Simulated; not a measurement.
# GeSO (1T monolayer (Janus) type, one sheet): from bands to localised orbitals, part 2 of 3

Where do the localised orbitals of GeSO (1T monolayer (Janus) type, one sheet) sit, how far are they spread, and how do the settings change that? The runs, in order: PBE, anion s p, 6×6×1; PBE, anion s p, 12×12×1; PBE, anion p, 6×6×1; PBE, cation s and anion p, disentangled, 6×6×1; r2SCAN, anion s p, 6×6×1; r2SCAN, cation s and anion p, disentangled, 6×6×1; r2SCAN, anion p, 6×6×1; PBE with spin-orbit coupling, anion s p, 6×6×1; PBE with spin-orbit coupling, anion p, 6×6×1; PBE with spin-orbit coupling, cation s and anion p, disentangled, 6×6×1 (level, trial orbitals, Wannier mesh).

Plane waves, PAW; one sheet in a cell with vacuum, so ε is a mean over the cell's height. Earlier steps stand in the parts before.

## 5. PBE, cation s and anion p, disentangled, 6×6×1

Contents of input.yaml:

```yaml
crystal:
  lattice:
    - [3.1581423967, 0.0, 0.0]
    - [-1.5790711983, 2.7350315443, 0.0]
    - [0.0, 0.0, 28.6526853976]
  atoms:
    - { symbol: Ge, position: [0.0, 0.0, 0.3200239022] }
    - { symbol: O, position: [0.3333333333, 0.6666666667, 0.351669018] }
    - { symbol: S, position: [0.6666666667, 0.3333333333, 0.270627132] }
  periodic: [true, true, false]
kpoints:
  mp_grid: { grid: [9, 9, 1] }
  band_path:
    path:
      - [0, 0, 0]
      - [0.5, 0, 0]
      - [0.3333333333333, 0.3333333333333, 0]
      - [0, 0, 0]
    npoints: 10
hamiltonian:
  xc: pbe
scf:
  occupations: { method: fixed }
  n_extra_bands: 7
output:
  forces: false
  stress: false
  eigenvalues: true
  wannier:
    kmesh: [6, 6, 1]
    projections:
      - { species: Ge, l: s, shell: 4 }
      - { species: O, l: p, shell: 2 }
      - { species: S, l: p, shell: 3 }
    minimise: true
    write_hr: true
    conv_tol: 1.0e-08
    max_iter: 3000
    disentanglement: { window: [-16.03, 6.65], frozen_window: [-13.03, -4.55] }
  write_density: true
  write_potential: true
  elf: true
  volumetric_format: npy
```

Output:

```text
scf.n_extra_bands = 7 over 13 filled bands (N_el = 26.0): the run solves 20 bands
Engine: dft, x86_64-unknown-linux-gnu
Pseudopotentials: kind: paw
Pseudopotential: Ge, paw, valence charge 14, recommended cutoff 420 eV (normal), Ge.paw
Pseudopotential: O, paw, valence charge 6, recommended cutoff 420 eV (normal), O.paw
Pseudopotential: S, paw, valence charge 6, recommended cutoff 420 eV (normal), S.paw
Functional definition: PBE
  parameter kappa = 0.804
  parameter beta = 0.06672455060314922
  exchange = pbe_x(kappa = kappa, mu = beta*pi^2/3)
  correlation = pbe_c(beta = beta)
Crystal: 3 atoms, lattice volume = 247.491 Å³
Basis set: ecut = 420 eV, 4811 PW (Γ)
Bands: 20, of which v1, the nominal top of the filled ones, is band 13 counted from 1 (12 counted from 0)
Symmetry: 6 space group operations
Space group: P3m1 (ITA 156), of the structure as read, at distance tolerance 6.3e-5 Å
k-points: 12 of 81 (time reversal used)
Non-local potential: Ge, projectors of the file, l = 0: 2, l = 1: 2, l = 2: 3, l = 3: 1
Non-local potential: O, projectors of the file, l = 0: 2, l = 1: 2, l = 2: 1
Non-local potential: S, projectors of the file, l = 0: 2, l = 1: 2, l = 2: 2
PAW form: soft (Blöchl's): semilocal exchange-correlation on the pseudo side does not see the compensation charge
PAW one-centre angular grid: Ge, 590 points (default); XC on 64 Gauss nodes
PAW one-centre angular grid: O, 110 points (default); XC on 64 Gauss nodes
PAW one-centre angular grid: S, 110 points (default); XC on 64 Gauss nodes
Initial density: superposition of atomic densities (neutral atoms: chi_scale 0, normalization atom), corrected by the library's trained network
Initial wavefunctions: pseudopotential atomic-orbital guess
Functional: x = pbe(κ = 0.804, μ = 0.2195149727645171), c = pbe(β = 0.06672455060314922)
SCF iter   1: F=—  HF=-5763.744547 eV  |F-HF|=—  |Δ(HF+E_count)|=         —  Δρ=3.21e-3  dr2=1.29e-1  ethr=1.77e-3  ⟨swp⟩=7.4  Hψ=1325  notcnv=0  defer=61
preconditioner: auto → none  [insulator: Δε(μ)=0.968 eV  Ē_g=20.622 eV  n_scr=16 (ndim 8)  ℏωp=12.0 eV  f_vac=0.798  ε∞_Penn≈1.3]
SCF iter   2: F=—  HF=-5763.851860 eV  |F-HF|=—  |Δ(HF+E_count)|=   1.07e-1  Δρ=9.63e-3  dr2=1.01e0  ethr=4.94e-4  ⟨swp⟩=5.9  Hψ=671  notcnv=0  defer=60  recentre
SCF iter   3: F=—  HF=-5763.728208 eV  |F-HF|=—  |Δ(HF+E_count)|=   1.24e-1  Δρ=1.03e-3  dr2=5.42e-3  ethr=4.94e-4  ⟨swp⟩=4.2  Hψ=508  notcnv=0  defer=60
SCF iter   4: F=—  HF=-5763.728192 eV  |F-HF|=—  |Δ(HF+E_count)|=   1.63e-5  Δρ=2.73e-4  dr2=4.50e-4  ethr=2.08e-5  ⟨swp⟩=4.8  Hψ=1018  notcnv=0  defer=60
SCF iter   5: F=—  HF=-5763.728268 eV  |F-HF|=—  |Δ(HF+E_count)|=   7.55e-5  Δρ=1.33e-4  dr2=4.08e-5  ethr=1.73e-6  ⟨swp⟩=3.4  Hψ=448  notcnv=0  defer=60
SCF iter   6: F=—  HF=-5763.728469 eV  |F-HF|=—  |Δ(HF+E_count)|=   2.01e-4  Δρ=3.02e-5  dr2=2.01e-6  ethr=1.57e-7  ⟨swp⟩=3.5  Hψ=605  notcnv=0  defer=60
SCF iter   7: F=—  HF=-5763.728474 eV  |F-HF|=—  |Δ(HF+E_count)|=   5.22e-6  Δρ=1.69e-5  dr2=8.58e-7  ethr=7.75e-9  ⟨swp⟩=3.0  Hψ=499  notcnv=0  defer=60
SCF iter   8: F=-5763.728474 eV  HF=-5763.728474 eV  |F-HF|=3.75e-8  |Δ(HF+E_count)|=   3.01e-8  Δρ=5.67e-6  dr2=9.25e-8  ethr=3.85e-10  ⟨swp⟩=17.7  Hψ=2193  notcnv=0
SCF 1 converged in 8 iterations: F = -5763.728474 eV  dr2 = 9.25e-8
NSCF: frozen V_eff on 31 k-points, pencils in batches of 32, up to order 88
NSCF: frozen V_eff on 10 k-points, pencils in batches of 32, up to order 80
the Wannier pass solved 10 of the 36 points of its mesh, and has the states at the others by symmetry: states obtained by the crystal's operations at points that were solved too leave a residual of 1.24e-13 eV (read by the count's bands and the next), within 8.33e-6 eV
NSCF: frozen V_eff on 10 k-points, pencils in batches of 32, up to order 112
the Wannier pass solved 10 of the 36 points of its mesh, and has the states at the others by symmetry: states obtained by the crystal's operations at points that were solved too leave a residual of 2.76e-13 eV (read by the count's bands and the next), within 8.33e-6 eV
NSCF: frozen V_eff on 10 k-points
the Wannier pass solved 10 of the 36 points of its mesh, and has the states at the others by symmetry: states obtained by the crystal's operations at points that were solved too leave a residual of 2.91e-13 eV (read by the count's bands and the next), within 8.33e-6 eV
WARN: The output density's exchange-correlation potential varies sharply where the density is thin. Do not read a vacuum level from v_tot or v_xc, or from such a field of the output density. On a cell that repeats whose density bears no net charge and no dipole along the vacuum's axis use v_es (v_loc + v_h of the components); under efield.dipole_correction with no amplitude use v_es + v_field, which holds any external_charges[].barrier, or the levels of the report's work_function block, which leave it out; under a non-zero efield.amplitude the vacuum is tilted and has no level; on a cell that repeats and bears such a dipole with no correction it is tilted too, and efield.dipole_correction with no amplitude gives each side of its ramp a level where efield: is served; in a cell that repeats whose density bears a net charge (total_charge, or a fill off its count) it is curved and has none; of a slab under crystal.periodic whose density bears no net charge use v_es, which has a level on each side, short of where the two are joined; of another it falls or rises all the way out and has none; of a slab beside external_charges read slab_vacuum_level instead, which it has where they leave it neutral. The grid or the basis barely resolves most such structure, and the values can differ between equally converged runs; as a rule a tighter scf.convergence.dr2_threshold does not remove it. Where the density itself ripples (under the LDA too) a higher basis.ecutwfc lessens it. The files hold the spikes' plane waves up to the density's cutoff. Files: v_tot_of_output_density and the like, and their columns of v_z.tsv (output.write_potential); v_xc_of_output_density and the like, and their columns of v_comp_z.tsv (output.write_potential_components). Measured: with its Gaussian average of σ = 0.25 Å subtracted twice, the exchange-correlation potential is over 0.1 eV at 4301 of the grid points where the equally averaged density (valence and model cores) is under 1e-3 e/Å³, and 1.19 eV at the most among them, at an averaged density of 7.6e-4 e/Å³. The input density's (outcome.potential() and, of a run that writes arrays, v_tot and v_xc) is over 0.1 eV, so measured, at 4308 points of its own thin density, 1.18 eV at the most. See output.write_potential in the manual, Limitations
SCF converged after 8 iterations
Free energy (F): -5763.728474 eV
Harris-Foulkes:  -5763.728474 eV  (|F-HF|=3.75e-8)
Internal energy: -5763.728474 eV  (E = F + TS)
E sigma→0 (E₀):  -5763.728474 eV
Fermi energy:    -6.032511 eV
--- Per-component energies (eV) ---
  E_band       = -522.342083
  E_kinetic    = 394.635293
  E_local      = -45861.813044  (includes V_loc(G=0)·N_el)
  E_nonlocal   = 499.525871
  E_hartree    = 22525.910291
  E_xc         = -246.168458
  E_vxc        = -246.088727  (∫ρ·V_xc dr)
  E_paw        = -2782.347685  (= ΣΔE_a)
  E_vpaw       = -360.443016  (= ΣTr[D̂ρ^β])
  E_aug_tail   = 0.002691  (compensation charges beyond the density's cutoff)
  E_ewald      = 19706.526567
  E_smearing   = -0.000000  (= −TS)
  E_closure    = -0.000000  (closes the sum)
  Σ components = -5763.728474   (vs F -5763.728474, Δ=0.00e0)
--- Band table (eV; the first three rows and the last of 12) ---
  k-point 0: bands = ["-31.2486", "-31.2443", "-31.2443", "-31.1939", "-31.1939", "-25.6777", "-20.7356", "-12.5220", "-9.4366", "-9.4366", "-8.1912", "-6.0325", "-6.0325", "-5.3542", "-0.9291 (-0.9296°)", "-0.6596 (-0.6647°)", "0.0277", "0.1769", "0.2121", "0.2121"]
  k-point 1: bands = ["-31.2615", "-31.2390", "-31.2366", "-31.1973", "-31.1926", "-25.5581", "-20.5713", "-12.5771", "-10.0360", "-9.6119", "-8.0663", "-7.1401", "-6.2092", "-4.7614", "-0.9686 (-0.9686°)", "-0.5474 (-0.5503°)", "0.2718", "0.3781", "0.6053", "0.9202"]
  k-point 2: bands = ["-31.2920", "-31.2296", "-31.2234", "-31.2020", "-31.1853", "-25.2317", "-20.1081", "-13.0391", "-10.8889", "-10.0250", "-8.8534", "-7.8937", "-6.5805", "-3.9747", "-1.6836", "0.0356 (0.0346°)", "0.9214", "1.0766", "1.3396", "1.6825"]
  k-point 11: bands = ["-31.3169", "-31.2620", "-31.1946", "-31.1906", "-31.1842", "-24.2757", "-18.2100", "-15.5588", "-11.9876", "-11.5174", "-11.0281", "-8.1431", "-7.5936", "-3.4814", "-0.2908", "0.9948", "1.8997", "4.2347", "4.9884", "5.0398"]
  ° read free of the cell's end (the report's vacuum.weakly_bound_levels)
Wannier search: line search 1 of at most 3000: gauge-dependent spread (as the search counts it) 0.6424528 Å², largest recent change 4.1e-1 Å² and fall left 4.1e-4 Å² against conv_tol 1.0e-8 Å², 0 stops escaped
WARN: <dir> 14 periodic images of 14 elements of H(R) lie 4.88e-4 to 1.95e-3 Å beyond their element's nearest image, near the 9.77e-4 Å window within which an element is shared among its images; whether they share it moves the interpolated H(k) by 1.7e-2 eV (Frobenius norm, root mean square over the Brillouin zone); at the model's own mesh points H(k) does not change
```

It took 78 s on 1 × NVIDIA H100 80GB HBM3 with 2 threads of AMD EPYC 7R13 (Zen 3), shared host; peak host memory 1.3 GiB.

The windows are typed on the program's own energy scale, on which the last band filled by count tops at -6.03 eV.

The head of wannier.spreads.toml:

```toml
omega_i_ang2 = 10.683166467970103
omega_d_ang2 = 0.06432876171989613
omega_od_ang2 = 0.5755186763442068
omega_total_ang2 = 11.323013906034207
least_projectability = 0.2703704121812848
b_vectors_match_mmn = true
n_iter = 59
converged = true
rejected_fitted_steps = 1
dis_converged = true
dis_n_iter = 629
dis_n_moved = 0
dis_level_miss = 0.014020663466219083
```

The functions (centres in Å, on-site energies from the top of the filled bands):

| n | x | y | z | spread (Å²) | on-site (eV) | nearest atoms | distance (Å) |
| --- | --- | --- | --- | --- | --- | --- | --- |
| 1 | 0.000 | -0.001 | 9.392 | 2.280 | -1.366 | Ge1 | 0.22 |
| 2 | 0.000 | 1.821 | 10.052 | 0.988 | -3.179 | O2 | 0.02 |
| 3 | -0.046 | 1.827 | 9.951 | 1.196 | -4.154 | O2 | 0.13 |
| 4 | 0.046 | 1.823 | 9.951 | 1.196 | -4.154 | O2 | 0.13 |
| 5 | 1.579 | 0.912 | 7.673 | 1.671 | -3.099 | S3 | 0.08 |
| 6 | 1.573 | 0.810 | 7.967 | 1.995 | -3.230 | S3 | 0.24 |
| 7 | 1.585 | 1.017 | 7.968 | 1.996 | -3.223 | S3 | 0.24 |

The largest hoppings ⟨m, 0|H|n, R⟩, one of each Hermitian pair (signs follow the phases of the functions):

| m | n | R | distance (Å) | t (eV) |
| --- | --- | --- | --- | --- |
| 3 | 1 | 0 1 0 | 1.87 | 1.903 |
| 4 | 1 | 1 1 0 | 1.87 | -1.881 |
| 7 | 1 | 1 1 0 | 2.23 | -1.440 |
| 1 | 4 | 0 0 0 | 1.91 | 1.382 |
| 1 | 3 | 0 0 0 | 1.91 | -1.325 |
| 1 | 6 | 0 0 0 | 2.27 | 1.274 |
| 6 | 1 | 1 0 0 | 2.28 | -1.231 |
| 5 | 1 | 1 0 0 | 2.51 | -1.047 |
| 1 | 5 | 0 0 0 | 2.51 | -1.047 |
| 5 | 1 | 1 1 0 | 2.51 | -1.047 |
| 6 | 6 | 1 0 0 | 3.16 | 1.006 |
| 7 | 7 | 0 1 0 | 3.16 | 0.773 |
| 7 | 1 | 1 0 0 | 2.35 | 0.759 |
| 7 | 7 | 1 1 0 | 3.16 | 0.720 |

Interpolated bands at the corners of the path, eV from the top of the filled bands:

| point | e1 | e2 | e3 | e4 | e5 | e6 | e7 |
| --- | --- | --- | --- | --- | --- | --- | --- |
| Γ | -6.49 | -3.40 | -3.40 | -2.16 | 0.00 | 0.00 | 0.68 |
| M | -8.57 | -6.55 | -4.71 | -3.30 | -1.79 | -1.11 | 0.99 |
| K | -9.06 | -5.96 | -5.48 | -5.00 | -2.11 | -1.56 | 3.01 |
| Γ | -6.49 | -3.40 | -3.40 | -2.16 | 0.00 | 0.00 | 0.68 |

Along the path each interpolated band stays within 0.52, 0.02, 0.02, 0.04, 0.05, 0.02, 0.46 eV of the nearest computed level, from the lowest band up; bands outside the frozen window needn't match, and between the mesh's points a coarse mesh lets the others stray too.

The least projectability is 0.27: some state is hardly reached by the trial orbitals.

## 6. r2SCAN, anion s p, 6×6×1

input.yaml: that of step 5 with these lines changed.

```diff
@@ -20,6 +20,6 @@
 hamiltonian:
-  xc: pbe
+  xc: r2scan
 scf:
   occupations: { method: fixed }
-  n_extra_bands: 7
+  n_extra_bands: 6
 output:
@@ -31,4 +31,5 @@
     projections:
-      - { species: Ge, l: s, shell: 4 }
+      - { species: O, l: s, shell: 2 }
       - { species: O, l: p, shell: 2 }
+      - { species: S, l: s, shell: 3 }
       - { species: S, l: p, shell: 3 }
@@ -38,6 +39 @@
     max_iter: 3000
-    disentanglement: { window: [-16.03, 6.65], frozen_window: [-13.03, -4.55] }
-  write_density: true
-  write_potential: true
-  elf: true
-  volumetric_format: npy
```

Output, cut to the lines that bear on the results:

```text
scf.n_extra_bands = 6 over 13 filled bands (N_el = 26.0): the run solves 19 bands
[...]
[... 1 set-up line as earlier in the session ...]
Pseudopotential: Ge, paw, valence charge 14, recommended cutoff 500 eV (meta_gga), Ge.paw
Pseudopotential: O, paw, valence charge 6, recommended cutoff 500 eV (meta_gga), O.paw
Pseudopotential: S, paw, valence charge 6, recommended cutoff 500 eV (meta_gga), S.paw
Functional definition: r2SCAN
[...]
SCF converged after 9 iterations
Free energy (F): -5776.585245 eV
[...]
E sigma→0 (E₀):  -5776.585245 eV
Fermi energy:    -6.293634 eV
[...]
--- Band table (eV; the first three rows and the last of 12) ---
[... band rows left out ...]
[...]
  ° read free of the cell's end (the report's vacuum.weakly_bound_levels)
Wannier search: line search 1 of at most 3000: gauge-dependent spread (as the search counts it) 2.9001626 Å², largest recent change 5.1e-1 Å² and fall left 2.7e-2 Å² against conv_tol 1.0e-8 Å², 0 stops escaped
```

Wall time 43 s (1 × NVIDIA H100 80GB HBM3 with 2 threads of AMD EPYC 7R13 (Zen 3), shared host); peak host memory 1.6 GiB.

wannier.win names the bands that the functions span: 6-13 (counted from 1; 13 are filled).

The head of wannier.spreads.toml:

```toml
omega_i_ang2 = 7.411915653444964
omega_d_ang2 = 0.007995470096861917
omega_od_ang2 = 1.0230948654771022
omega_total_ang2 = 8.443005989018928
least_projectability = 0.6897356450694688
b_vectors_match_mmn = true
n_iter = 27
converged = true
rejected_fitted_steps = 0
```

The functions (centres in Å, on-site energies from the top of the filled bands):

| n | x | y | z | spread (Å²) | on-site (eV) | nearest atoms | distance (Å) |
| --- | --- | --- | --- | --- | --- | --- | --- |
| 1 | 0.000 | 1.823 | 10.344 | 0.663 | -6.991 | O2 | 0.27 |
| 2 | -0.384 | 2.045 | 9.851 | 0.844 | -9.105 | O2 | 0.50 |
| 3 | 0.384 | 2.045 | 9.851 | 0.844 | -9.105 | O2 | 0.50 |
| 4 | 0.000 | 1.380 | 9.851 | 0.844 | -9.105 | O2 | 0.50 |
| 5 | 1.579 | 0.912 | 7.365 | 1.306 | -5.966 | S3 | 0.39 |
| 6 | 2.132 | 0.592 | 8.191 | 1.314 | -6.332 | S3 | 0.77 |
| 7 | 1.026 | 0.592 | 8.191 | 1.314 | -6.332 | S3 | 0.77 |
| 8 | 1.579 | 1.550 | 8.191 | 1.314 | -6.332 | S3 | 0.77 |

Along the path each interpolated band stays within 0.00, 0.01, 0.02, 0.01, 0.02, 0.04, 0.06, 0.04 eV of the nearest computed level, from the lowest band up.

## 7. r2SCAN, cation s and anion p, disentangled, 6×6×1

input.yaml: that of step 6 with these lines changed.

```diff
@@ -23,3 +23,3 @@
   occupations: { method: fixed }
-  n_extra_bands: 6
+  n_extra_bands: 7
 output:
@@ -31,5 +31,4 @@
     projections:
-      - { species: O, l: s, shell: 2 }
+      - { species: Ge, l: s, shell: 4 }
       - { species: O, l: p, shell: 2 }
-      - { species: S, l: s, shell: 3 }
       - { species: S, l: p, shell: 3 }
@@ -39 +38,6 @@
     max_iter: 3000
+    disentanglement: { window: [-16.29, 6.76], frozen_window: [-13.29, -4.44] }
+  write_density: true
+  write_potential: true
+  elf: true
+  volumetric_format: npy
```

Output, cut to the lines that bear on the results:

```text
scf.n_extra_bands = 7 over 13 filled bands (N_el = 26.0): the run solves 20 bands
[...]
[... 5 set-up lines as earlier in the session ...]
[...]
Crystal: 3 atoms, lattice volume = 247.491 Å³
Basis set: ecut = 500 eV, 6249 PW (Γ), exchange–correlation on 96×96×864 points (64 copies of the dense FFT grid, shifted against one another)
[...]
WARN: The output density's exchange-correlation potential varies sharply where the density is thin. Do not read a vacuum level from v_tot or v_xc, or from such a field of the output density. On a cell that repeats whose density bears no net charge and no dipole along the vacuum's axis use [...]
SCF converged after 9 iterations
Free energy (F): -5776.585245 eV
[...]
E sigma→0 (E₀):  -5776.585245 eV
Fermi energy:    -6.293569 eV
[...]
--- Band table (eV; the first three rows and the last of 12) ---
[... band rows left out ...]
[...]
  ° read free of the cell's end (the report's vacuum.weakly_bound_levels)
Wannier search: line search 1 of at most 3000: gauge-dependent spread (as the search counts it) 0.6356847 Å², largest recent change 4.0e-1 Å² and fall left 3.9e-4 Å² against conv_tol 1.0e-8 Å², 0 stops escaped
WARN: <dir> 24 periodic images of 24 elements of H(R) lie 4.88e-4 to 1.95e-3 Å beyond their element's nearest image, near the 9.77e-4 Å window within which an element is shared among its images; whether they share it moves the interpolated H(k) by 2.3e-2 eV (Frobenius norm, root mean [...]
```

Wall time 71 s (1 × NVIDIA H100 80GB HBM3 with 2 threads of AMD EPYC 7R13 (Zen 3), shared host); peak host memory 1.6 GiB.

The windows are typed on the program's own energy scale, on which the last band filled by count tops at -6.29 eV.

The head of wannier.spreads.toml:

```toml
omega_i_ang2 = 10.537879318466516
omega_d_ang2 = 0.0664001280486232
omega_od_ang2 = 0.5668802319486353
omega_total_ang2 = 11.171159678463773
least_projectability = 0.2800932602195614
b_vectors_match_mmn = true
n_iter = 56
converged = true
rejected_fitted_steps = 2
dis_converged = true
dis_n_iter = 547
dis_n_moved = 0
dis_level_miss = 0.01465874433411635
```

The functions (centres in Å, on-site energies from the top of the filled bands):

| n | x | y | z | spread (Å²) | on-site (eV) | nearest atoms | distance (Å) |
| --- | --- | --- | --- | --- | --- | --- | --- |
| 1 | 0.000 | -0.001 | 9.398 | 2.283 | -1.005 | Ge1 | 0.23 |
| 2 | 0.000 | 1.822 | 10.054 | 0.957 | -3.372 | O2 | 0.02 |
| 3 | -0.048 | 1.831 | 9.953 | 1.186 | -4.305 | O2 | 0.13 |
| 4 | 0.048 | 1.819 | 9.953 | 1.187 | -4.306 | O2 | 0.13 |
| 5 | 1.579 | 0.912 | 7.667 | 1.649 | -3.188 | S3 | 0.09 |
| 6 | 1.559 | 0.814 | 7.964 | 1.954 | -3.309 | S3 | 0.23 |
| 7 | 1.598 | 1.013 | 7.964 | 1.955 | -3.304 | S3 | 0.23 |

Along the path each interpolated band stays within 0.58, 0.02, 0.03, 0.04, 0.05, 0.02, 0.52 eV of the nearest computed level, from the lowest band up; bands outside the frozen window needn't match, and between the mesh's points a coarse mesh lets the others stray too.

The least projectability is 0.28: some state is hardly reached by the trial orbitals.

## 8. r2SCAN, anion p, 6×6×1

input.yaml: that of step 7 with these lines changed.

```diff
@@ -23,3 +23,3 @@
   occupations: { method: fixed }
-  n_extra_bands: 7
+  n_extra_bands: 6
 output:
@@ -30,6 +30,3 @@
     kmesh: [6, 6, 1]
-    projections:
-      - { species: Ge, l: s, shell: 4 }
-      - { species: O, l: p, shell: 2 }
-      - { species: S, l: p, shell: 3 }
+    projections: [{ species: O, l: p, shell: 2 }, { species: S, l: p, shell: 3 }]
     minimise: true
@@ -38,6 +35 @@
     max_iter: 3000
-    disentanglement: { window: [-16.29, 6.76], frozen_window: [-13.29, -4.44] }
-  write_density: true
-  write_potential: true
-  elf: true
-  volumetric_format: npy
```

Output, cut to the lines that bear on the results:

```text
scf.n_extra_bands = 6 over 13 filled bands (N_el = 26.0): the run solves 19 bands
[...]
[... 5 set-up lines as earlier in the session ...]
[...]
SCF converged after 9 iterations
Free energy (F): -5776.585245 eV
[...]
E sigma→0 (E₀):  -5776.585245 eV
Fermi energy:    -6.293634 eV
[...]
--- Band table (eV; the first three rows and the last of 12) ---
[... band rows left out ...]
[...]
  ° read free of the cell's end (the report's vacuum.weakly_bound_levels)
Wannier search: line search 1 of at most 3000: gauge-dependent spread (as the search counts it) 0.3851847 Å², largest recent change 7.5e-2 Å² and fall left 5.8e-5 Å² against conv_tol 1.0e-8 Å², 0 stops escaped
```

Wall time 30 s (1 × NVIDIA H100 80GB HBM3 with 2 threads of AMD EPYC 7R13 (Zen 3), shared host); peak host memory 1.6 GiB.

wannier.win names the bands that the functions span: 8-13 (counted from 1; 13 are filled).

The head of wannier.spreads.toml:

```toml
omega_i_ang2 = 9.30091966298842
omega_d_ang2 = 0.028456540259768643
omega_od_ang2 = 0.35566232596992237
omega_total_ang2 = 9.685038529218112
least_projectability = 0.4713622742414472
b_vectors_match_mmn = true
n_iter = 41
converged = true
rejected_fitted_steps = 0
```

The functions (centres in Å, on-site energies from the top of the filled bands):

| n | x | y | z | spread (Å²) | on-site (eV) | nearest atoms | distance (Å) |
| --- | --- | --- | --- | --- | --- | --- | --- |
| 1 | 0.022 | 1.836 | 10.030 | 1.010 | -3.532 | O2 | 0.05 |
| 2 | -0.069 | 1.915 | 9.908 | 1.323 | -5.336 | O2 | 0.20 |
| 3 | 0.045 | 1.718 | 9.908 | 1.323 | -5.331 | O2 | 0.20 |
| 4 | 1.586 | 0.908 | 7.768 | 1.866 | -3.702 | S3 | 0.02 |
| 5 | 1.479 | 0.758 | 8.071 | 2.082 | -3.814 | S3 | 0.37 |
| 6 | 1.667 | 1.072 | 8.071 | 2.082 | -3.817 | S3 | 0.37 |

Along the path each interpolated band stays within 0.02, 0.01, 0.02, 0.03, 0.05, 0.04 eV of the nearest computed level, from the lowest band up.

[end of part 2 of 3]
